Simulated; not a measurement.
Debugging a single point in a Gaussian basis of ClFHOSi, SMILES O[Si](F)Cl (the DFT code, driven from Python).

`energy_clfhosi.py`
```python
"""Electronic structure of the ClFHOSi molecule."""

from pathlib import Path

import dft as az
from ase import Atoms
import numpy as np
import pandas as pd

BASIS_SET = "6-31G*"
XC = "CAM-B3LYP"


def main() -> None:
    atoms = Atoms(["O", "Si", "F", "Cl", "H"], positions=[
        (0.71468, 2.04938, 0.71147),
        (0.28383, -0.95846, 1.12418),
        (2.0044, -2.28691, -0.9594),
        (-3.24877, -1.6019, 0.1183),
        (0.33996, 2.65862, -1.07259),
    ])
    system = az.Crystal.molecule_from_ase(atoms)

    model = (
        system.calculation()
        .basis(gaussian=BASIS_SET)
        .functional(XC)
        .spin("collinear", total=1)
        .forces()
        .orbitals()
    )
    print(model.to_yaml())
    result = model.run(threads=1, runs_dir="clfhosi_runs")
    report = result.report

    for key in ("converged", "free_energy_ev", "reference_energy_ev", "n_frozen", "n_occupied", "n_virtual"):
        print(f"{key:22s} {report[key]}")

    field = report["mean_field"]
    print("<S^2> =", round(abs(field["state"]["spin_squared"]), 4), " all-electron relativity setting:", field["relativity"])
    print("passes:", field["passes"])
    if "symmetry" in field:
        print("occupied orbitals by irrep:", field["symmetry"]["occupied"])

    symbols = [site.symbol for site in system.cartesian_sites]
    print("forces (eV/A)")
    for symbol, f in zip(symbols, report["forces_ev_ang"]):
        print(f"  {symbol:2s} {f[0]:9.4f} {f[1]:9.4f} {f[2]:9.4f}")

    charges = report["charge_distribution"]
    table = pd.DataFrame({"atom": symbols, "mulliken": charges["mulliken_charges_e"], "lowdin": charges["lowdin_charges_e"]})
    print(table.round(3).to_string())
    print("dipole (e A):", np.round(charges["dipole_moment_e_ang"], 4) + 0.0)

    lines = Path(report["orbitals_path"]).read_text().splitlines()
    field_of = lambda key: [line.split("=")[1].strip() for line in lines if line.startswith(key)]
    orbitals = [(27.211386 * float(e), s, float(n)) for e, s, n in zip(field_of("Ene="), field_of("Spin="), field_of("Occup="))]
    homo = max(e for e, _, n in orbitals if n > 0.5)
    lumo = min(e for e, _, n in orbitals if n < 0.5)
    for e, spin, n in sorted(orbitals):
        if homo - 10 < e < lumo + 5:
            print(f"{spin:6s} {e:10.3f} eV  occupation {n:.0f}")


if __name__ == "__main__":
    main()
```

```console
$ python energy_clfhosi.py
crystal:
  periodic: [false, false, false]
  atoms:
    - { symbol: O, position_ang: [0.71468, 2.04938, 0.71147] }
    - { symbol: Si, position_ang: [0.28383, -0.95846, 1.12418] }
    - { symbol: F, position_ang: [2.0044, -2.28691, -0.9594] }
    - { symbol: Cl, position_ang: [-3.24877, -1.6019, 0.1183] }
    - { symbol: H, position_ang: [0.33996, 2.65862, -1.07259] }
basis:
  gaussian:
    orbitals: "6-31G*"
hamiltonian:
  xc: cam_b3lyp
magnetization:
  spin_polarized: true
  initial_magnetization: 1.0
output:
  orbitals: {}
  forces: true

converged              True
free_energy_ev         -25165.33037369726
reference_energy_ev    -25165.33037369726
n_frozen               0
n_occupied             [25, 24]
n_virtual              [45, 46]
<S^2> = 2.5042  all-electron relativity setting: none
passes: {'evaluations': 204, 'products': 916}
occupied orbitals by irrep: [{'A': 25}, {'A': 24}]
forces (eV/A)
  O    -0.4496    0.0939   -1.7241
  Si    0.0902   -0.3160   -1.3370
  F    -0.8597    0.7014    1.0356
  Cl    0.8516    0.1809    0.2340
  H     0.3675   -0.6601    1.7915
  atom  mulliken  lowdin
0    O    -0.105  -0.058
1   Si     0.489   0.397
2    F    -0.269  -0.245
3   Cl    -0.274  -0.255
4    H     0.159   0.160
dipole (e A): [0.4628 0.7944 0.5291]
Beta      -16.152 eV  occupation 1
Alpha     -14.888 eV  occupation 1
Alpha     -14.840 eV  occupation 1
Alpha     -14.539 eV  occupation 1
Alpha     -12.928 eV  occupation 1
Alpha     -12.668 eV  occupation 1
Beta      -12.264 eV  occupation 1
Beta      -11.494 eV  occupation 1
Alpha     -11.138 eV  occupation 1
Alpha     -11.123 eV  occupation 1
Alpha     -10.842 eV  occupation 1
Beta      -10.555 eV  occupation 1
Beta      -10.544 eV  occupation 1
Alpha      -9.728 eV  occupation 1
Alpha      -9.712 eV  occupation 1
Beta       -9.417 eV  occupation 1
Beta       -9.412 eV  occupation 1
Beta       -8.429 eV  occupation 1
Beta       -8.194 eV  occupation 1
Beta       -4.247 eV  occupation 0
Beta       -3.708 eV  occupation 0
Beta       -3.634 eV  occupation 0
Beta       -3.208 eV  occupation 0
Alpha      -3.155 eV  occupation 0
Beta       -2.947 eV  occupation 0
Alpha      -2.600 eV  occupation 0
Alpha      -2.430 eV  occupation 0
Alpha      -2.303 eV  occupation 0
```

The script ran to its end, but the result can't be trusted. Why?

The fault: lengths in bohr are read as angstrom. Mended:

```diff
--- before
+++ after
@@ -15,7 +15,7 @@
     atoms = Atoms(["O", "Si", "F", "Cl", "H"], positions=[
-        (0.71468, 2.04938, 0.71147),
-        (0.28383, -0.95846, 1.12418),
-        (2.0044, -2.28691, -0.9594),
-        (-3.24877, -1.6019, 0.1183),
-        (0.33996, 2.65862, -1.07259),
+        (0.3782, 1.0845, 0.3765),
+        (0.1502, -0.5072, 0.5949),
+        (1.0607, -1.2102, -0.5077),
+        (-1.7192, -0.8477, 0.0626),
+        (0.1799, 1.4069, -0.5676),
     ])
```

With that change:

```console
$ python energy_clfhosi.py
crystal:
  periodic: [false, false, false]
  atoms:
    - { symbol: O, position_ang: [0.3782, 1.0845, 0.3765] }
    - { symbol: Si, position_ang: [0.1502, -0.5072, 0.5949] }
    - { symbol: F, position_ang: [1.0607, -1.2102, -0.5077] }
    - { symbol: Cl, position_ang: [-1.7192, -0.8477, 0.0626] }
    - { symbol: H, position_ang: [0.1799, 1.4069, -0.5676] }
basis:
  gaussian:
    orbitals: "6-31G*"
hamiltonian:
  xc: cam_b3lyp
magnetization:
  spin_polarized: true
  initial_magnetization: 1.0
output:
  orbitals: {}
  forces: true

converged              True
free_energy_ev         -25180.960240244993
reference_energy_ev    -25180.960240244993
n_frozen               0
n_occupied             [25, 24]
n_virtual              [45, 46]
<S^2> = 0.7512  all-electron relativity setting: none
passes: {'evaluations': 15, 'products': 14}
occupied orbitals by irrep: [{'A': 25}, {'A': 24}]
forces (eV/A)
  O    -0.1077    1.5069   -1.5210
  Si    1.4333    0.4465   -0.0011
  F     0.3509   -0.6175   -0.0791
  Cl   -2.1160   -0.7382   -0.3282
  H     0.4395   -0.5977    1.9294
  atom  mulliken  lowdin
0    O    -0.666  -0.358
1   Si     0.786   0.085
2    F    -0.350  -0.100
3   Cl    -0.198   0.041
4    H     0.428   0.333
dipole (e A): [ 0.0029  0.102  -0.042 ]
Alpha     -17.695 eV  occupation 1
Beta      -17.291 eV  occupation 1
Alpha     -16.022 eV  occupation 1
Beta      -15.836 eV  occupation 1
Alpha     -14.694 eV  occupation 1
Beta      -14.486 eV  occupation 1
Alpha     -14.417 eV  occupation 1
Beta      -14.146 eV  occupation 1
Alpha     -13.685 eV  occupation 1
Beta      -13.488 eV  occupation 1
Alpha     -12.424 eV  occupation 1
Beta      -12.199 eV  occupation 1
Alpha     -11.744 eV  occupation 1
Beta      -11.682 eV  occupation 1
Alpha     -11.353 eV  occupation 1
Beta      -11.215 eV  occupation 1
Alpha     -10.666 eV  occupation 1
Beta      -10.624 eV  occupation 1
Alpha      -8.587 eV  occupation 1
Beta       -2.345 eV  occupation 0
Alpha       1.800 eV  occupation 0
Beta        2.202 eV  occupation 0
Alpha       2.441 eV  occupation 0
```

Total energies depend on the basis set; only differences at equal settings carry meaning. The geometry is a force-field or estimated start, not a minimum of this method, and the basis set is short of its limit. The species is open-shell (spin multiplicity 2). The Löwdin charges here are taken after orthogonalising the functions within each atom; they differ from plain Löwdin charges, and their signs can be unphysical. Levels such as HOMO and LUMO are orbital energies: with these approximate functionals they aren't the ionisation energy and electron affinity, and their gap isn't the fundamental gap. Hardware and time: 2.7 s on 1 thread of AMD EPYC 9R45 96-Core Processor (Zen 5), on a shared host, peak memory 0.3 GiB.

(Lines on the test bed's own set-up are left out of the output.)
